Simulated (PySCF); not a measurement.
**Changing the system itself: GaN (triplet)**

How does GaN (triplet) answer to another spin, charge, distance or environment?

The runs use PySCF 2.14.0; each script names its method and basis.

1 further run of the same task is left out (it didn't finish).

**1. Where the work starts**

GaN (triplet): 2 atoms, charge 0, spin multiplicity 3.

Bond lengths: Ga1–N2 1.860 Å.

**2. The run that the others are compared with**

input.py reads:

```python
from pyscf import gto, scf

mol = gto.M(
    atom='Ga 0 0 0; N 0 0 1.86',
    basis='cc-pvdz',
    charge=0,
    spin=2,
    verbose=4,
)
mf = scf.UHF(mol)
mf.kernel()
mf.stability(internal=True, external=True)
mf.dip_moment()
print('orbital energies (hartree):', [e[max(0, n-3):n+3].round(4) for e, n in zip(mf.mo_energy, mol.nelec)])
```

Run with:

```sh
$ OMP_NUM_THREADS=1 python input.py
```

Its log is not repeated here.

Base result: E(SCF) = -1977.577095 Eh, 15 cycles, ⟨S²⟩ = 2.106, μ = 1.80 D, internal unstable; real -> complex unstable; UHF/UKS -> GHF/GKS stable.

The bond length is a typed value, not an optimised one. A lower solution of the same kind exists, so this energy is an upper bound. The triplet is typed in the script; nothing here shows that it is the ground state.

**3. PCM, ε = 2.27**

Run 1 changes solvent: none (gas phase) → PCM, ε = 2.27; step after the SCF: stability → analyze.

input.py reads:

```python
from pyscf import gto, scf, solvent

mol = gto.M(
    atom='Ga 0 0 0; N 0 0 1.86',
    basis='cc-pvdz',
    charge=0,
    spin=2,
    verbose=4,
)
mf = scf.UHF(mol)
mf = solvent.PCM(mf)
mf.with_solvent.eps = 2.27
mf.kernel()
mf.analyze()
print('orbital energies (hartree):', [e[max(0, n-3):n+3].round(4) for e, n in zip(mf.mo_energy, mol.nelec)])
```

Run with:

```sh
$ OMP_NUM_THREADS=1 python input.py
```

What it wrote:

```text
PySCF version 2.14.0

[INPUT] verbose = 4
[INPUT] num. atoms = 2
[INPUT] num. electrons = 38
[INPUT] charge = 0
[INPUT] spin (= nelec alpha-beta = 2S) = 2
[INPUT] symmetry False subgroup None
[INPUT] Mole.unit = angstrom
[INPUT] Symbol           X                Y                Z      unit          X                Y                Z       unit  Magmom
[INPUT]  1 Ga     0.000000000000   0.000000000000   0.000000000000 AA    0.000000000000   0.000000000000   0.000000000000 Bohr   0.0
[INPUT]  2 N      0.000000000000   0.000000000000   1.860000000000 AA    0.000000000000   0.000000000000   3.514890591691 Bohr   0.0

nuclear repulsion = 61.737341274
number of shells = 11
number of NR pGTOs = 103
number of NR cGTOs = 41
basis = cc-pvdz
ecp = {}

******** <class 'pyscf.solvent._attach_solvent.PCMUHF'> ********
method = PCMUHF
initial guess = minao
damping factor = 0
level_shift factor = 0
DIIS = <class 'pyscf.scf.diis.CDIIS'>
diis_start_cycle = 1
diis_space = 8
diis_damp = 0
SCF conv_tol = 1e-09
SCF conv_tol_grad = None
SCF max_cycles = 50
direct_scf = True
direct_scf_tol = 1e-13
number electrons alpha = 20  beta = 18
******** <class 'pyscf.solvent.pcm.PCM'> (In testing) ********

WARN: PCM is an experimental feature. It is still in testing.
Features and APIs may be changed in the future.

lebedev_order = 29 (302 grids per sphere)
eps = 2.27
frozen = False
Set gradient conv threshold to 3.16228e-05
PCM E_diel = -0.000194630435218205
Solvent Energy = -0.000194630435218205
init E= -1976.70918065265
[... the frontier-level lines of each cycle are left out ...]

PCM E_diel = -0.0167657990466618
Solvent Energy = -0.0167657990466618
cycle= 1 E= -1977.53608377592  delta_E= -0.827  |g|= 0.161  |ddm|= 1.01
PCM E_diel = -0.00762371645567689
Solvent Energy = -0.00762371645567689
cycle= 2 E= -1977.56330190363  delta_E= -0.0272  |g|= 0.0914  |ddm|= 0.283
PCM E_diel = -0.00861460926963597
Solvent Energy = -0.00861460926963597
cycle= 3 E= -1977.57138543818  delta_E= -0.00808  |g|= 0.045  |ddm|= 0.0972
PCM E_diel = -0.00707576427745982
Solvent Energy = -0.00707576427745982
cycle= 4 E= -1977.57667193651  delta_E= -0.00529  |g|= 0.0266  |ddm|= 0.0906
PCM E_diel = -0.00622164235618665
Solvent Energy = -0.00622164235618665
cycle= 5 E= -1977.57950352154  delta_E= -0.00283  |g|= 0.0163  |ddm|= 0.0781
PCM E_diel = -0.00553515109241681
Solvent Energy = -0.00553515109241681
cycle= 6 E= -1977.58077649606  delta_E= -0.00127  |g|= 0.0096  |ddm|= 0.0619
PCM E_diel = -0.00495109900645391
Solvent Energy = -0.00495109900645391
cycle= 7 E= -1977.58126614828  delta_E= -0.00049  |g|= 0.00253  |ddm|= 0.0559
PCM E_diel = -0.00485377290282328
Solvent Energy = -0.00485377290282328
cycle= 8 E= -1977.58129055551  delta_E= -2.44e-05  |g|= 0.00121  |ddm|= 0.0103
PCM E_diel = -0.00482574032263735
Solvent Energy = -0.00482574032263735
cycle= 9 E= -1977.58129681153  delta_E= -6.26e-06  |g|= 0.000787  |ddm|= 0.00457
PCM E_diel = -0.00482795702960859
Solvent Energy = -0.00482795702960859
cycle= 10 E= -1977.58130112035  delta_E= -4.31e-06  |g|= 0.000457  |ddm|= 0.00419
PCM E_diel = -0.00480951439399202
Solvent Energy = -0.00480951439399202
cycle= 11 E= -1977.58130307725  delta_E= -1.96e-06  |g|= 0.000163  |ddm|= 0.00406
PCM E_diel = -0.00481013014682745
Solvent Energy = -0.00481013014682745
cycle= 12 E= -1977.58130328389  delta_E= -2.07e-07  |g|= 4.63e-05  |ddm|= 0.00143
PCM E_diel = -0.00480851799454432
Solvent Energy = -0.00480851799454432
cycle= 13 E= -1977.58130329137  delta_E= -7.48e-09  |g|= 1.61e-05  |ddm|= 0.000234
PCM E_diel = -0.00480871089943368
Solvent Energy = -0.00480871089943368
cycle= 14 E= -1977.58130329232  delta_E= -9.56e-10  |g|= 6.03e-06  |ddm|= 6.22e-05
PCM E_diel = -0.00480872217197264
Solvent Energy = -0.00480872217197264
Extra cycle  E= -1977.5813032924  delta_E= -7.82e-11  |g|= 3.74e-06  |ddm|= 1.12e-05
converged SCF energy = -1977.5813032924  <S^2> = 2.0804417  2S+1 = 3.0531568
**** SCF Summaries ****
Total Energy =                       -1977.581303292401572
Nuclear Repulsion Energy =              61.737341274000009
One-electron Energy =                -2881.011861408023833
Two-electron Energy =                  841.698025563794090
Two-electron Coulomb Energy =          921.789647418353866
DFT Exchange-Correlation Energy =      -80.091621854559776
**** MO energy ****
                             alpha | beta                alpha | beta
MO #1   energy= -378.887185397312  | -378.887061518521  occ= 1 | 1
MO #2   energy= -48.231688538197   | -48.2317594588014  occ= 1 | 1
MO #3   energy= -42.5596646219771  | -42.559308690796   occ= 1 | 1
MO #4   energy= -42.5592406291767  | -42.5593003953553  occ= 1 | 1
MO #5   energy= -42.5588708782465  | -42.5574677720557  occ= 1 | 1
MO #6   energy= -15.5949844929869  | -15.536554011896   occ= 1 | 1
MO #7   energy= -6.43088088611186  | -6.43080899217782  occ= 1 | 1
MO #8   energy= -4.52026933473683  | -4.51937944000286  occ= 1 | 1
MO #9   energy= -4.51980061670684  | -4.51875031139154  occ= 1 | 1
MO #10  energy= -4.51682284616977  | -4.51458024010528  occ= 1 | 1
MO #11  energy= -1.23799342038236  | -1.22368212206081  occ= 1 | 1
MO #12  energy= -1.22205507746037  | -1.22122229319904  occ= 1 | 1
MO #13  energy= -1.22047207459464  | -1.22055199160305  occ= 1 | 1
MO #14  energy= -1.22041398609879  | -1.2186340144507   occ= 1 | 1
MO #15  energy= -1.21904513119416  | -1.21825116467792  occ= 1 | 1
MO #16  energy= -1.07697014571971  | -0.82506763471723  occ= 1 | 1
MO #17  energy= -0.56898401351571  | -0.377886681625186 occ= 1 | 1
MO #18  energy= -0.500404732770831 | -0.321557189696157 occ= 1 | 1
MO #19  energy= -0.434822391834358 | 0.0233419757215709 occ= 1 | 0
MO #20  energy= -0.35371141290446  | 0.0642220618611598 occ= 1 | 0
MO #21  energy= 0.0576543423584588 | 0.0798699911132679 occ= 0 | 0
MO #22  energy= 0.0682340814449498 | 0.182056219094621  occ= 0 | 0
MO #23  energy= 0.147368830913491  | 0.202376557175339  occ= 0 | 0
MO #24  energy= 0.306321895037271  | 0.325059394187256  occ= 0 | 0
MO #25  energy= 0.380101800956018  | 0.37792840930463   occ= 0 | 0
MO #26  energy= 0.387978215055635  | 0.385284901756402  occ= 0 | 0
MO #27  energy= 0.442554655714372  | 0.483308412291822  occ= 0 | 0
MO #28  energy= 0.487638231921073  | 0.483456361046062  occ= 0 | 0
MO #29  energy= 0.48784819949258   | 0.508994199269005  occ= 0 | 0
MO #30  energy= 0.536744609168435  | 0.571734697191532  occ= 0 | 0
MO #31  energy= 0.551985224729     | 0.586900633479757  occ= 0 | 0
MO #32  energy= 0.691611055962591  | 0.73147188215373   occ= 0 | 0
MO #33  energy= 1.01810923162142   | 1.12385630589226   occ= 0 | 0
MO #34  energy= 1.03344481513209   | 1.18634491043557   occ= 0 | 0
MO #35  energy= 1.05968849898302   | 1.18797772230414   occ= 0 | 0
MO #36  energy= 1.48822119068215   | 1.57231678279151   occ= 0 | 0
MO #37  energy= 2.04345396489065   | 2.16692676013978   occ= 0 | 0
MO #38  energy= 2.04377825229368   | 2.167411580877     occ= 0 | 0
MO #39  energy= 2.09145959602466   | 2.24346517508872   occ= 0 | 0
MO #40  energy= 2.13548749250538   | 2.26442445338052   occ= 0 | 0
MO #41  energy= 2.40162705229291   | 2.5223942793819    occ= 0 | 0

To work with the spin densities directly, `use mulliken_meta_spin()` only printing them here.

 ** Mulliken spin pop alpha/beta on meta-lowdin orthogonal AOs **
 ** Mulliken Spin Density (per AO)  **
spin_pop of  0 Ga 1s       -0.00000
spin_pop of  0 Ga 2s        0.00000
spin_pop of  0 Ga 3s       -0.00005
spin_pop of  0 Ga 4s       -0.02770
spin_pop of  0 Ga 5s        0.00639
spin_pop of  0 Ga 2px      -0.00000
spin_pop of  0 Ga 2py       0.00000
spin_pop of  0 Ga 2pz       0.00000
spin_pop of  0 Ga 3px      -0.00000
spin_pop of  0 Ga 3py       0.00000
spin_pop of  0 Ga 3pz       0.00002
spin_pop of  0 Ga 4px      -0.08672
spin_pop of  0 Ga 4py      -0.01077
spin_pop of  0 Ga 4pz       0.16725
spin_pop of  0 Ga 5px      -0.00015
spin_pop of  0 Ga 5py      -0.00004
spin_pop of  0 Ga 5pz       0.00388
spin_pop of  0 Ga 3dxy     -0.00001
spin_pop of  0 Ga 3dyz      0.00004
spin_pop of  0 Ga 3dz^2     0.00002
spin_pop of  0 Ga 3dxz      0.00002
spin_pop of  0 Ga 3dx2-y2   -0.00001
spin_pop of  0 Ga 4dxy     -0.00005
spin_pop of  0 Ga 4dyz     -0.00051
spin_pop of  0 Ga 4dz^2    -0.00126
spin_pop of  0 Ga 4dxz     -0.00406
spin_pop of  0 Ga 4dx2-y2    0.00000
spin_pop of  1 N 1s       -0.00001
spin_pop of  1 N 2s        0.03720
spin_pop of  1 N 3s       -0.00143
spin_pop of  1 N 2px       0.40352
spin_pop of  1 N 2py       0.70276
spin_pop of  1 N 2pz       0.81211
spin_pop of  1 N 3px      -0.00393
spin_pop of  1 N 3py       0.00004
spin_pop of  1 N 3pz       0.00275
spin_pop of  1 N 3dxy     -0.00011
spin_pop of  1 N 3dyz      0.00005
spin_pop of  1 N 3dz^2     0.00101
spin_pop of  1 N 3dxz     -0.00025
spin_pop of  1 N 3dx2-y2   -0.00002
 ** Mulliken Spin Density (per atom)  **
spin density of  0 Ga =      0.04629
spin density of  1 N =      1.95371
 ** Mulliken pop alpha/beta on meta-lowdin orthogonal AOs **
 ** Mulliken pop       alpha | beta **
pop of  0 Ga 1s        1.00000 | 1.00000
pop of  0 Ga 2s        0.99998 | 0.99998
pop of  0 Ga 3s        0.99953 | 0.99957
pop of  0 Ga 4s        0.87720 | 0.90489
pop of  0 Ga 5s        0.00674 | 0.00035
pop of  0 Ga 2px       1.00000 | 1.00000
pop of  0 Ga 2py       1.00000 | 1.00000
pop of  0 Ga 2pz       1.00000 | 1.00000
pop of  0 Ga 3px       0.99997 | 0.99997
pop of  0 Ga 3py       0.99997 | 0.99996
pop of  0 Ga 3pz       0.99998 | 0.99997
pop of  0 Ga 4px       0.06352 | 0.15024
pop of  0 Ga 4py       0.05627 | 0.06703
pop of  0 Ga 4pz       0.31705 | 0.14980
pop of  0 Ga 5px       0.00002 | 0.00017
pop of  0 Ga 5py       0.00004 | 0.00009
pop of  0 Ga 5pz       0.00522 | 0.00134
pop of  0 Ga 3dxy      0.99995 | 0.99996
pop of  0 Ga 3dyz      0.99991 | 0.99988
pop of  0 Ga 3dz^2     0.99950 | 0.99947
pop of  0 Ga 3dxz      0.99990 | 0.99988
pop of  0 Ga 3dx2-y2    0.99995 | 0.99997
pop of  0 Ga 4dxy      0.00010 | 0.00015
pop of  0 Ga 4dyz      0.00270 | 0.00321
pop of  0 Ga 4dz^2     0.00093 | 0.00219
pop of  0 Ga 4dxz      0.00307 | 0.00712
pop of  0 Ga 4dx2-y2    0.00006 | 0.00005
pop of  1 N 1s        0.99999 | 1.00000
pop of  1 N 2s        0.89815 | 0.86095
pop of  1 N 3s        0.00029 | 0.00171
pop of  1 N 2px       0.92885 | 0.52533
pop of  1 N 2py       0.93707 | 0.23431
pop of  1 N 2pz       0.89098 | 0.07887
pop of  1 N 3px       0.00439 | 0.00832
pop of  1 N 3py       0.00375 | 0.00371
pop of  1 N 3pz       0.00302 | 0.00026
pop of  1 N 3dxy      0.00019 | 0.00030
pop of  1 N 3dyz      0.00029 | 0.00024
pop of  1 N 3dz^2     0.00117 | 0.00016
pop of  1 N 3dxz      0.00028 | 0.00053
pop of  1 N 3dx2-y2    0.00003 | 0.00005
In total            20.00000 | 18.00000
 ** Mulliken atomic charges   ( Nelec_alpha | Nelec_beta ) **
charge of  0Ga =      0.38319  (    15.33155     15.28526 )
charge of  1N =     -0.38319  (     4.66845      2.71474 )
Dipole moment(X, Y, Z, Debye): -0.00000, -0.00000, -2.36185
orbital energies (hartree): [array([-0.5004, -0.4348, -0.3537,  0.0577,  0.0682,  0.1474]), array([-0.8251, -0.3779, -0.3216,  0.0233,  0.0642,  0.0799])]
```

Wall time 3.1 s (1 thread of Arm Neoverse V1, shared host); peak memory 0.13 GiB.

This run: E(SCF) = -1977.581303 Eh (-0.1145 eV from the base), 14 cycles, ⟨S²⟩ = 2.080, μ = 2.36 D.

**4. Bond 1.73 Å**

Run 2 changes bond length: 1.86 Å → 1.73 Å.

Changes to input.py since step 2:

```diff
@@ -3,3 +3,3 @@
 mol = gto.M(
-    atom='Ga 0 0 0; N 0 0 1.86',
+    atom='Ga 0 0 0; N 0 0 1.73',
     basis='cc-pvdz',
```

Run with:

```sh
$ OMP_NUM_THREADS=1 python input.py
```

What it wrote:

```text
[... 11 set-up lines left out, the same as in an earlier log ...]
[INPUT]  2 N      0.000000000000   0.000000000000   1.730000000000 AA    0.000000000000   0.000000000000   3.269226195498 Bohr   0.0
[... 1 set-up line left out, the same as in an earlier log ...]
nuclear repulsion = 66.376563450659
[... 6 set-up lines left out, the same as in an earlier log ...]
******** <class 'pyscf.scf.uhf.UHF'> ********
method = UHF
[... 14 set-up lines left out, the same as in an earlier log ...]
init E= -1976.8386141072
[... the frontier-level lines of each cycle are left out ...]

cycle= 1 E= -1977.51534591892  delta_E= -0.677  |g|= 0.181  |ddm|= 1.05
cycle= 2 E= -1977.5436663525  delta_E= -0.0283  |g|= 0.119  |ddm|= 0.346
cycle= 3 E= -1977.55370889673  delta_E= -0.01  |g|= 0.0469  |ddm|= 0.112
cycle= 4 E= -1977.55890240014  delta_E= -0.00519  |g|= 0.0298  |ddm|= 0.0876
cycle= 5 E= -1977.56250096889  delta_E= -0.0036  |g|= 0.0194  |ddm|= 0.0875
cycle= 6 E= -1977.5645337328  delta_E= -0.00203  |g|= 0.0114  |ddm|= 0.0833
cycle= 7 E= -1977.5652282811  delta_E= -0.000695  |g|= 0.00329  |ddm|= 0.065
cycle= 8 E= -1977.5652691267  delta_E= -4.08e-05  |g|= 0.000798  |ddm|= 0.0166
cycle= 9 E= -1977.56527049139  delta_E= -1.36e-06  |g|= 0.00028  |ddm|= 0.00224
cycle= 10 E= -1977.56527073047  delta_E= -2.39e-07  |g|= 0.000182  |ddm|= 0.000744
cycle= 11 E= -1977.5652709136  delta_E= -1.83e-07  |g|= 0.000122  |ddm|= 0.000734
cycle= 12 E= -1977.56527104798  delta_E= -1.34e-07  |g|= 3.86e-05  |ddm|= 0.00108
cycle= 13 E= -1977.56527105521  delta_E= -7.22e-09  |g|= 8.64e-06  |ddm|= 0.000254
cycle= 14 E= -1977.56527105539  delta_E= -1.78e-10  |g|= 3.46e-06  |ddm|= 4.82e-05
Extra cycle  E= -1977.56527105541  delta_E= -1.98e-11  |g|= 1.74e-06  |ddm|= 7.44e-06
converged SCF energy = -1977.56527105541  <S^2> = 2.0716351  2S+1 = 3.0473826
uhf_internal: lowest eigs of H = [-3.81581074e-02  2.22338212e-05  8.63041799e-02]
<class 'pyscf.scf.uhf.UHF'> wavefunction has an internal instability
uhf_real2complex: lowest eigs of H = [-0.00086204  0.00666877  0.13356063]
<class 'pyscf.scf.uhf.UHF'> wavefunction has an real -> complex instability
uhf_external: lowest eigs of H = [1.48834719e-06 1.96844451e-02 2.28830136e-02]
<class 'pyscf.scf.uhf.UHF'> wavefunction is stable in the UHF/UKS -> GHF/GKS stability analysis
Dipole moment(X, Y, Z, Debye): -0.00000,  0.00000, -1.33374
orbital energies (hartree): [array([-0.5193, -0.4524, -0.3519,  0.0544,  0.0687,  0.1506]), array([-0.8546, -0.3713, -0.3434,  0.0113,  0.0585,  0.083 ])]
```

Run time: 1.5 s. Hardware: 1 thread of Arm Neoverse V1, shared host.

This run: E(SCF) = -1977.565271 Eh (+0.3217 eV from the base), 14 cycles, ⟨S²⟩ = 2.072, μ = 1.33 D, internal unstable; real -> complex unstable; UHF/UKS -> GHF/GKS stable.

**5. Septet**

Run 3 changes spin (2S): 2 → 6.

Changes to input.py since step 2:

```diff
@@ -6,3 +6,3 @@
     charge=0,
-    spin=2,
+    spin=6,
     verbose=4,
```

Run with:

```sh
$ OMP_NUM_THREADS=1 python input.py
```

What it wrote:

```text
[... 6 set-up lines left out, the same as in an earlier log ...]
[INPUT] spin (= nelec alpha-beta = 2S) = 6
[... 27 set-up lines left out, the same as in an earlier log ...]
number electrons alpha = 22  beta = 16
[... 1 set-up line left out, the same as in an earlier log ...]
init E= -1976.70898602222
[... the frontier-level lines of each cycle are left out ...]

cycle= 1 E= -1977.25545710773  delta_E= -0.546  |g|= 0.408  |ddm|=  1.6
cycle= 2 E= -1977.38713604312  delta_E= -0.132  |g|= 0.104  |ddm|= 0.66
cycle= 3 E= -1977.3948211294  delta_E= -0.00769  |g|= 0.0312  |ddm|= 0.14
cycle= 4 E= -1977.39621407687  delta_E= -0.00139  |g|= 0.0065  |ddm|= 0.083
cycle= 5 E= -1977.39628371452  delta_E= -6.96e-05  |g|= 0.00258  |ddm|= 0.0127
cycle= 6 E= -1977.39629670981  delta_E= -1.3e-05  |g|= 0.00108  |ddm|= 0.0043
cycle= 7 E= -1977.3962995366  delta_E= -2.83e-06  |g|= 0.000403  |ddm|= 0.00239
cycle= 8 E= -1977.3962999157  delta_E= -3.79e-07  |g|= 8.36e-05  |ddm|= 0.00108
cycle= 9 E= -1977.39629992905  delta_E= -1.33e-08  |g|= 9.86e-06  |ddm|= 0.000228
cycle= 10 E= -1977.3962999292  delta_E= -1.48e-10  |g|= 1.58e-06  |ddm|= 2.68e-05
Extra cycle  E= -1977.39629992921  delta_E= -4.77e-12  |g|= 6.62e-07  |ddm|= 2.6e-06
converged SCF energy = -1977.39629992921  <S^2> = 12.00746  2S+1 = 7.002131
uhf_internal: lowest eigs of H = [0.19900597 0.1990119  0.52379561]
<class 'pyscf.scf.uhf.UHF'> wavefunction is stable in the internal stability analysis
uhf_real2complex: lowest eigs of H = [0.10856065 0.10857027 0.27289598]
<class 'pyscf.scf.uhf.UHF'> wavefunction is stable in the real -> complex stability analysis
uhf_external: lowest eigs of H = [-0.12433581 -0.12432716 -0.06674995]
<class 'pyscf.scf.uhf.UHF'> wavefunction has an UHF/UKS -> GHF/GKS instability
Dipole moment(X, Y, Z, Debye):  0.00000, -0.00000,  3.33585
orbital energies (hartree): [array([-0.4737, -0.2378, -0.2378,  0.0921,  0.2735,  0.3223]), array([-1.2258, -1.2258, -0.8805, -0.0629,  0.0145,  0.0145])]
```

Wall time 1.4 s (1 thread of Arm Neoverse V1, shared host).

Outcome: E(SCF) = -1977.396300 Eh (+4.9197 eV from the base), 10 cycles, ⟨S²⟩ = 12.007, μ = 3.34 D (reversed against the base), internal stable; real -> complex stable; UHF/UKS -> GHF/GKS unstable.

This is not the lowest spin state: the same input with spin=2 ends 4.92 eV lower.

(Continued in part 2 of 2.)
